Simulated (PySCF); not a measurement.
# C5H5B: core binding energies at several levels of theory

How much do the core binding energies of C5H5B (`BC#CC#CC`) depend on the level of theory, and what does each level cost?

Programs: PySCF 2.14.0, with density-fitted response routines of our own. Each step states its level of theory. These are calculated values for one molecule in the gas phase, unless marked as measured. Atoms count from 0, in the outputs and in this text.

## (1) Starting geometry

11 atoms, charge 0, multiplicity 1; geometry from: PBE0-D3(BJ)/def2-SVP.

Bonds of the start (Å): B0–C1 1.50, C1–C2 1.23, C2–C3 1.36, C3–C4 1.22, C4–C5 1.45, B0–H6 1.21, B0–H7 1.21, C5–H8 1.10, C5–H9 1.10, C5–H10 1.10.

## (2) Core holes by ΔSCF: SCAN, X2C

What the job is given:

```
{"job": {"kind": "xps"}, "charge": 0, "multiplicity": 1}
B     -2.703607     0.681006     2.515487
C     -1.646788     0.419653     1.487153
C     -0.775872     0.205552     0.641573
C      0.186259    -0.030919    -0.293016
C      1.048924    -0.242200    -1.131168
C      2.067862    -0.495398    -2.126238
H     -2.805410     1.776723     3.014061
H     -3.456569    -0.203293     2.848791
H      2.596396    -1.438863    -1.916405
H      1.614458    -0.582634    -3.126707
H      2.810521     0.317286    -2.158945
```

Level: delta-SCF UKS SCAN, pcX-2 on the ionised atom, pcseg-1 elsewhere, spin-free X2C.

The run is started by

```bash
$ OMP_NUM_THREADS=1 python probes_run.py task.json out
```

One launch serves the whole session: the jobs run in the order shown.

The program printed:

```text
ground state, core basis on atom 0 (B), 140 functions
  cycle   1  E = -218.13579236  |g| = 4.02e-01
  cycle   2  E = -218.06819280  |g| = 5.90e-01
  cycle   3  E = -218.13315707  |g| = 3.86e-01
  cycle   4  E = -218.18404994  |g| = 3.54e-02
  cycle   5  E = -218.18442976  |g| = 1.76e-02
  cycle   6  E = -218.18450125  |g| = 1.11e-02
  cycle   7  E = -218.18452955  |g| = 4.03e-03
  cycle   8  E = -218.18453393  |g| = 1.29e-03
  cycle   9  E = -218.18453403  |g| = 3.05e-04
  E(ground) = -218.19383272 Eh
hole in B 1s of atom 0
  cycle   1  E = -210.56325001  |g| = 1.15e+00
  cycle   2  E = -208.30243608  |g| = 2.03e+00
  cycle   3  E = -210.22538812  |g| = 9.89e-01
  cycle   4  E = -210.85246232  |g| = 4.76e-01
  cycle   5  E = -210.94536119  |g| = 3.03e-01
  cycle   6  E = -210.98719445  |g| = 1.60e-01
  cycle   7  E = -211.00104492  |g| = 7.69e-02
  cycle   8  E = -211.00485007  |g| = 4.15e-02
  cycle   9  E = -211.00636041  |g| = 2.57e-02
  cycle  10  E = -211.00714638  |g| = 1.56e-02
  cycle  11  E = -211.00742929  |g| = 6.97e-03
  cycle  12  E = -211.00746589  |g| = 2.94e-03
  cycle  13  E = -211.00747500  |g| = 1.13e-03
  cycle  14  E = -211.00747821  |g| = 7.66e-04
  cycle  15  E = -211.00747844  |g| = 3.53e-04
  E(ion) = -211.01663991 Eh   <S^2> = 1.1980   hole on atom = 1.000   binding energy = 195.301 eV
ground state, core basis on atom 1 (C), 140 functions
  cycle   1  E = -218.19693222  |g| = 5.96e-02
  cycle   2  E = -218.19578239  |g| = 6.58e-02
  cycle   3  E = -218.19574843  |g| = 6.55e-02
  cycle   4  E = -218.19702158  |g| = 1.28e-02
  cycle   5  E = -218.19707236  |g| = 2.18e-03
  cycle   6  E = -218.19707385  |g| = 5.55e-04
  cycle   7  E = -218.19707392  |g| = 9.73e-05
  E(ground) = -218.20556462 Eh
hole in C 1s of atom 1
  cycle   1  E = -206.94690162  |g| = 1.51e+00
  cycle   2  E = -204.51780947  |g| = 2.42e+00
  cycle   3  E = -206.88330732  |g| = 1.03e+00
  cycle   4  E = -207.38213351  |g| = 4.94e-01
  cycle   5  E = -207.45925864  |g| = 3.98e-01
  cycle   6  E = -207.53775221  |g| = 1.05e-01
  cycle   7  E = -207.54289623  |g| = 5.97e-02
  cycle   8  E = -207.54486117  |g| = 1.48e-02
  cycle   9  E = -207.54511533  |g| = 8.92e-03
  cycle  10  E = -207.54534216  |g| = 6.49e-03
  cycle  11  E = -207.54551805  |g| = 4.72e-03
  cycle  12  E = -207.54561807  |g| = 2.69e-03
  cycle  13  E = -207.54563646  |g| = 1.00e-03
  cycle  14  E = -207.54564035  |g| = 6.86e-04
  cycle  15  E = -207.54564194  |g| = 2.57e-04
  E(ion) = -207.55277839 Eh   <S^2> = 0.8894   hole on atom = 1.000   binding energy = 289.877 eV
ground state, core basis on atom 2 (C), 140 functions
  cycle   1  E = -218.19839569  |g| = 6.28e-02
  cycle   2  E = -218.19651939  |g| = 8.33e-02
  cycle   3  E = -218.19726691  |g| = 6.39e-02
  cycle   4  E = -218.19856847  |g| = 1.32e-02
  cycle   5  E = -218.19862523  |g| = 4.10e-03
  cycle   6  E = -218.19862898  |g| = 4.63e-04
  E(ground) = -218.20720711 Eh
hole in C 1s of atom 2
  cycle   1  E = -206.91431893  |g| = 1.51e+00
  cycle   2  E = -205.40266477  |g| = 2.17e+00
  cycle   3  E = -207.18964148  |g| = 7.46e-01
  cycle   4  E = -207.27264220  |g| = 5.75e-01
  cycle   5  E = -207.39082900  |g| = 3.99e-01
  cycle   6  E = -207.49396955  |g| = 1.15e-01
  cycle   7  E = -207.50165878  |g| = 2.39e-02
  cycle   8  E = -207.50230957  |g| = 1.10e-02
  cycle   9  E = -207.50267738  |g| = 9.01e-03
  cycle  10  E = -207.50306577  |g| = 7.52e-03
  cycle  11  E = -207.50345302  |g| = 5.79e-03
  cycle  12  E = -207.50357975  |g| = 3.49e-03
  cycle  13  E = -207.50361120  |g| = 2.23e-03
  cycle  14  E = -207.50363191  |g| = 1.19e-03
  cycle  15  E = -207.50363358  |g| = 9.11e-04
  cycle  16  E = -207.50363493  |g| = 8.81e-04
  cycle  17  E = -207.50363627  |g| = 4.68e-04
  E(ion) = -207.51090548 Eh   <S^2> = 0.9485   hole on atom = 1.000   binding energy = 291.061 eV
ground state, core basis on atom 3 (C), 140 functions
  cycle   1  E = -218.19932154  |g| = 6.06e-02
  cycle   2  E = -218.19814076  |g| = 6.60e-02
  cycle   3  E = -218.19790614  |g| = 6.87e-02
  cycle   4  E = -218.19943226  |g| = 1.34e-02
  cycle   5  E = -218.19948764  |g| = 3.29e-03
  cycle   6  E = -218.19948983  |g| = 8.75e-04
  cycle   7  E = -218.19949009  |g| = 1.75e-04
  E(ground) = -218.20803994 Eh
hole in C 1s of atom 3
  cycle   1  E = -206.92356272  |g| = 1.52e+00
  cycle   2  E = -204.97363500  |g| = 2.31e+00
  cycle   3  E = -206.95345723  |g| = 8.59e-01
  cycle   4  E = -207.12491074  |g| = 7.50e-01
  cycle   5  E = -207.45313311  |g| = 3.01e-01
  cycle   6  E = -207.48673509  |g| = 1.86e-01
  cycle   7  E = -207.50671295  |g| = 3.19e-02
  cycle   8  E = -207.50749083  |g| = 1.56e-02
  cycle   9  E = -207.50782517  |g| = 9.53e-03
  cycle  10  E = -207.50819508  |g| = 7.17e-03
  cycle  11  E = -207.50853209  |g| = 5.01e-03
  cycle  12  E = -207.50865842  |g| = 3.05e-03
  cycle  13  E = -207.50870319  |g| = 2.07e-03
  cycle  14  E = -207.50872100  |g| = 1.19e-03
  cycle  15  E = -207.50872542  |g| = 6.15e-04
  cycle  16  E = -207.50872640  |g| = 4.80e-04
  E(ion) = -207.51596731 Eh   <S^2> = 0.9090   hole on atom = 1.000   binding energy = 290.946 eV
ground state, core basis on atom 4 (C), 140 functions
  cycle   1  E = -218.19801272  |g| = 6.20e-02
  cycle   2  E = -218.19683950  |g| = 7.17e-02
  cycle   3  E = -218.19715260  |g| = 6.02e-02
  cycle   4  E = -218.19811459  |g| = 1.66e-02
  cycle   5  E = -218.19819592  |g| = 6.55e-03
  cycle   6  E = -218.19820654  |g| = 7.40e-04
  cycle   7  E = -218.19820690  |g| = 2.35e-04
  E(ground) = -218.20662193 Eh
hole in C 1s of atom 4
  cycle   1  E = -206.91281353  |g| = 1.52e+00
  cycle   2  E = -204.19877116  |g| = 2.52e+00
  cycle   3  E = -206.76048535  |g| = 1.08e+00
  cycle   4  E = -207.28762529  |g| = 5.72e-01
  cycle   5  E = -207.39472246  |g| = 4.70e-01
  cycle   6  E = -207.50634227  |g| = 1.31e-01
  cycle   7  E = -207.51407688  |g| = 7.46e-02
  cycle   8  E = -207.51715552  |g| = 2.02e-02
  cycle   9  E = -207.51759383  |g| = 1.11e-02
  cycle  10  E = -207.51802027  |g| = 7.95e-03
  cycle  11  E = -207.51840720  |g| = 5.15e-03
  cycle  12  E = -207.51854702  |g| = 3.19e-03
  cycle  13  E = -207.51859081  |g| = 1.47e-03
  cycle  14  E = -207.51860076  |g| = 8.45e-04
  cycle  15  E = -207.51860364  |g| = 5.90e-04
  cycle  16  E = -207.51860383  |g| = 2.82e-04
  E(ion) = -207.52559852 Eh   <S^2> = 0.9566   hole on atom = 1.000   binding energy = 290.645 eV
ground state, core basis on atom 5 (C), 140 functions
  cycle   1  E = -218.19312489  |g| = 5.91e-02
  cycle   2  E = -218.19228571  |g| = 5.61e-02
  cycle   3  E = -218.19168928  |g| = 6.95e-02
  cycle   4  E = -218.19320738  |g| = 1.29e-02
  cycle   5  E = -218.19324735  |g| = 4.74e-03
  cycle   6  E = -218.19325248  |g| = 2.50e-04
  E(ground) = -218.20057748 Eh
hole in C 1s of atom 5
  cycle   1  E = -206.90134212  |g| = 1.50e+00
  cycle   2  E = -204.08054320  |g| = 2.51e+00
  cycle   3  E = -206.20417192  |g| = 1.24e+00
  cycle   4  E = -207.12600518  |g| = 7.24e-01
  cycle   5  E = -207.39406934  |g| = 3.64e-01
  cycle   6  E = -207.40308562  |g| = 3.34e-01
  cycle   7  E = -207.46257537  |g| = 4.53e-02
  cycle   8  E = -207.46384722  |g| = 1.43e-02
  cycle   9  E = -207.46398290  |g| = 5.59e-03
  cycle  10  E = -207.46401195  |g| = 3.61e-03
  cycle  11  E = -207.46403234  |g| = 2.12e-03
  cycle  12  E = -207.46405211  |g| = 1.76e-03
  cycle  13  E = -207.46407290  |g| = 1.41e-03
  cycle  14  E = -207.46409740  |g| = 1.10e-03
  cycle  15  E = -207.46411558  |g| = 6.23e-04
  cycle  16  E = -207.46411889  |g| = 3.76e-04
  E(ion) = -207.47088013 Eh   <S^2> = 0.7830   hole on atom = 1.000   binding energy = 291.970 eV
```

Wall time 32 s (1 thread of Intel Xeon Platinum 8488C, shared host); peak memory 0.47 GiB.

Binding energies by hole, beside the orbital energy of the ground state; the difference holds orbital relaxation and, for a density functional, its self-interaction error:

| hole | stands for | environment | ΔSCF (eV) | −ε (eV) | ⟨S²⟩ |
| --- | --- | --- | --- | --- | --- |
| B1s on B0 | B0 | boron bonded to C, 2 H | 195.30 (doubtful) | 180.5 | 1.198 |
| C1s on C1 | C1 | alkyne carbon | 289.88 (doubtful) | 273.8 | 0.889 |
| C1s on C2 | C2 | alkyne carbon | 291.06 (doubtful) | 274.7 | 0.948 |
| C1s on C3 | C3 | alkyne carbon | 290.95 (doubtful) | 274.5 | 0.909 |
| C1s on C4 | C4 | alkyne carbon | 290.65 (doubtful) | 274.7 | 0.957 |
| C1s on C5 | C5 | propargylic methyl carbon | 291.97 | 274.9 | 0.783 |

Doubtful: the ion did not converge, its hole moved, or its ⟨S²⟩ is well above 0.75.

## (3) X-ray photoelectron lines: B3LYP, X2C

The job, as its differences from that of step 2:

```diff
@@ -1,2 +1,2 @@
-{"job": {"kind": "xps"}, "charge": 0, "multiplicity": 1}
+{"job": {"kind": "xps", "xc": "B3LYP"}, "charge": 0, "multiplicity": 1}
 B     -2.703607     0.681006     2.515487
```

Level: delta-SCF UKS B3LYP, pcX-2 on the ionised atom, pcseg-1 elsewhere, spin-free X2C.

The program printed:

```text
ground state, core basis on atom 0 (B), 140 functions
  cycle   1  E = -218.29591504  |g| = 3.26e-01
  cycle   2  E = -218.25494138  |g| = 4.88e-01
  cycle   3  E = -218.31375375  |g| = 2.09e-01
  cycle   4  E = -218.32712369  |g| = 2.92e-02
  cycle   5  E = -218.32739574  |g| = 8.35e-03
  cycle   6  E = -218.32741212  |g| = 5.10e-03
  cycle   7  E = -218.32741769  |g| = 1.40e-03
  cycle   8  E = -218.32741806  |g| = 3.11e-04
  E(ground) = -218.32672980 Eh
hole in B 1s of atom 0
  cycle   1  E = -210.69031241  |g| = 1.16e+00
  cycle   2  E = -208.79356533  |g| = 1.92e+00
  cycle   3  E = -210.61933410  |g| = 8.19e-01
  cycle   4  E = -211.01976922  |g| = 4.28e-01
  cycle   5  E = -211.10161394  |g| = 2.16e-01
  cycle   6  E = -211.12619069  |g| = 8.07e-02
  cycle   7  E = -211.12891905  |g| = 5.69e-02
  cycle   8  E = -211.13089423  |g| = 1.33e-02
  cycle   9  E = -211.13122265  |g| = 8.46e-03
  cycle  10  E = -211.13152285  |g| = 7.34e-03
  cycle  11  E = -211.13196860  |g| = 6.23e-03
  cycle  12  E = -211.13199952  |g| = 3.50e-03
  cycle  13  E = -211.13200695  |g| = 5.97e-04
  cycle  14  E = -211.13200909  |g| = 1.58e-04
  E(ion) = -211.13129548 Eh   <S^2> = 0.9953   hole on atom = 1.000   binding energy = 195.798 eV
ground state, core basis on atom 1 (C), 140 functions
  cycle   1  E = -218.33726208  |g| = 4.51e-02
  cycle   2  E = -218.33679679  |g| = 4.41e-02
  cycle   3  E = -218.33692429  |g| = 3.87e-02
  cycle   4  E = -218.33736538  |g| = 5.16e-03
  cycle   5  E = -218.33737276  |g| = 7.04e-04
  cycle   6  E = -218.33737315  |g| = 2.91e-04
  E(ground) = -218.33674927 Eh
hole in C 1s of atom 1
  cycle   1  E = -207.09050700  |g| = 1.52e+00
  cycle   2  E = -205.13654455  |g| = 2.33e+00
  cycle   3  E = -207.31626117  |g| = 7.67e-01
  cycle   4  E = -207.50918868  |g| = 5.13e-01
  cycle   5  E = -207.64722224  |g| = 2.52e-01
  cycle   6  E = -207.67595201  |g| = 6.31e-02
  cycle   7  E = -207.67801192  |g| = 2.78e-02
  cycle   8  E = -207.67841394  |g| = 7.73e-03
  cycle   9  E = -207.67846386  |g| = 2.96e-03
  cycle  10  E = -207.67849026  |g| = 2.10e-03
  cycle  11  E = -207.67850461  |g| = 7.07e-04
  cycle  12  E = -207.67850640  |g| = 2.19e-04
  E(ion) = -207.67788095 Eh   <S^2> = 0.7880   hole on atom = 1.000   binding energy = 290.043 eV
ground state, core basis on atom 2 (C), 140 functions
  cycle   1  E = -218.33862671  |g| = 4.80e-02
  cycle   2  E = -218.33780320  |g| = 6.14e-02
  cycle   3  E = -218.33851754  |g| = 3.17e-02
  cycle   4  E = -218.33878071  |g| = 5.03e-03
  cycle   5  E = -218.33878779  |g| = 1.78e-03
  cycle   6  E = -218.33878884  |g| = 2.95e-04
  E(ground) = -218.33820785 Eh
hole in C 1s of atom 2
  cycle   1  E = -207.05981909  |g| = 1.52e+00
  cycle   2  E = -205.93588538  |g| = 2.05e+00
  cycle   3  E = -207.44786035  |g| = 6.21e-01
  cycle   4  E = -207.55879926  |g| = 3.92e-01
  cycle   5  E = -207.63020477  |g| = 1.11e-01
  cycle   6  E = -207.63285209  |g| = 7.20e-02
  cycle   7  E = -207.63612544  |g| = 1.52e-02
  cycle   8  E = -207.63631062  |g| = 4.56e-03
  cycle   9  E = -207.63636071  |g| = 2.81e-03
  cycle  10  E = -207.63640210  |g| = 1.72e-03
  cycle  11  E = -207.63641905  |g| = 6.71e-04
  cycle  12  E = -207.63642090  |g| = 3.39e-04
  E(ion) = -207.63582821 Eh   <S^2> = 0.7891   hole on atom = 1.000   binding energy = 291.227 eV
ground state, core basis on atom 3 (C), 140 functions
  cycle   1  E = -218.33933976  |g| = 4.54e-02
  cycle   2  E = -218.33920277  |g| = 3.10e-02
  cycle   3  E = -218.33921555  |g| = 2.98e-02
  cycle   4  E = -218.33941097  |g| = 9.51e-03
  cycle   5  E = -218.33943576  |g| = 6.91e-04
  cycle   6  E = -218.33943476  |g| = 2.91e-04
  E(ground) = -218.33884924 Eh
hole in C 1s of atom 3
  cycle   1  E = -207.06915978  |g| = 1.52e+00
  cycle   2  E = -205.94813196  |g| = 2.04e+00
  cycle   3  E = -207.40989581  |g| = 6.66e-01
  cycle   4  E = -207.52775278  |g| = 4.58e-01
  cycle   5  E = -207.63171590  |g| = 1.42e-01
  cycle   6  E = -207.63867762  |g| = 7.62e-02
  cycle   7  E = -207.64218758  |g| = 1.38e-02
  cycle   8  E = -207.64232337  |g| = 4.12e-03
  cycle   9  E = -207.64236382  |g| = 2.37e-03
  cycle  10  E = -207.64239460  |g| = 1.12e-03
  cycle  11  E = -207.64240087  |g| = 4.27e-04
  E(ion) = -207.64178860 Eh   <S^2> = 0.7803   hole on atom = 1.000   binding energy = 291.082 eV
ground state, core basis on atom 4 (C), 140 functions
  cycle   1  E = -218.33813785  |g| = 4.75e-02
  cycle   2  E = -218.33727536  |g| = 6.16e-02
  cycle   3  E = -218.33801209  |g| = 3.17e-02
  cycle   4  E = -218.33828515  |g| = 5.02e-03
  cycle   5  E = -218.33829272  |g| = 1.29e-03
  cycle   6  E = -218.33829300  |g| = 1.82e-04
  E(ground) = -218.33770535 Eh
hole in C 1s of atom 4
  cycle   1  E = -207.05799314  |g| = 1.53e+00
  cycle   2  E = -204.87950110  |g| = 2.43e+00
  cycle   3  E = -207.26191708  |g| = 7.87e-01
  cycle   4  E = -207.43167476  |g| = 5.75e-01
  cycle   5  E = -207.60845900  |g| = 2.89e-01
  cycle   6  E = -207.64729296  |g| = 7.06e-02
  cycle   7  E = -207.64986464  |g| = 3.18e-02
  cycle   8  E = -207.65038709  |g| = 1.01e-02
  cycle   9  E = -207.65046985  |g| = 3.52e-03
  cycle  10  E = -207.65052616  |g| = 2.00e-03
  cycle  11  E = -207.65054550  |g| = 8.33e-04
  cycle  12  E = -207.65054699  |g| = 3.44e-04
  E(ion) = -207.64992437 Eh   <S^2> = 0.8000   hole on atom = 1.000   binding energy = 290.829 eV
ground state, core basis on atom 5 (C), 140 functions
  cycle   1  E = -218.33343347  |g| = 4.27e-02
  cycle   2  E = -218.33340079  |g| = 1.86e-02
  cycle   3  E = -218.33336731  |g| = 2.14e-02
  cycle   4  E = -218.33346570  |g| = 7.82e-03
  cycle   5  E = -218.33348061  |g| = 2.52e-04
  E(ground) = -218.33279756 Eh
hole in C 1s of atom 5
  cycle   1  E = -207.04756499  |g| = 1.51e+00
  cycle   2  E = -206.38196872  |g| = 1.74e+00
  cycle   3  E = -207.37935323  |g| = 6.10e-01
  cycle   4  E = -207.46056887  |g| = 4.98e-01
  cycle   5  E = -207.59917231  |g| = 7.09e-02
  cycle   6  E = -207.59778823  |g| = 8.76e-02
  cycle   7  E = -207.60197120  |g| = 1.15e-02
  cycle   8  E = -207.60204099  |g| = 2.43e-03
  cycle   9  E = -207.60204507  |g| = 9.41e-04
  cycle  10  E = -207.60204652  |g| = 6.12e-04
  cycle  11  E = -207.60204690  |g| = 2.20e-04
  E(ion) = -207.60138285 Eh   <S^2> = 0.7594   hole on atom = 1.000   binding energy = 292.017 eV
```

Run time: 33 s. Hardware: 1 thread of Intel Xeon Platinum 8488C, shared host; peak memory 0.54 GiB.

Binding energies by hole, beside the orbital energy of the ground state; the difference holds orbital relaxation and, for a density functional, its self-interaction error:

| hole | stands for | environment | ΔSCF (eV) | −ε (eV) | ⟨S²⟩ |
| --- | --- | --- | --- | --- | --- |
| B1s on B0 | B0 | boron bonded to C, 2 H | 195.80 (doubtful) | 184.1 | 0.995 |
| C1s on C1 | C1 | alkyne carbon | 290.04 | 277.1 | 0.788 |
| C1s on C2 | C2 | alkyne carbon | 291.23 | 278.0 | 0.789 |
| C1s on C3 | C3 | alkyne carbon | 291.08 | 277.8 | 0.780 |
| C1s on C4 | C4 | alkyne carbon | 290.83 | 278.0 | 0.800 |
| C1s on C5 | C5 | propargylic methyl carbon | 292.02 | 278.2 | 0.759 |

Doubtful: the ion did not converge, its hole moved, or its ⟨S²⟩ is well above 0.75.

(Continued in part 2 of 4.)
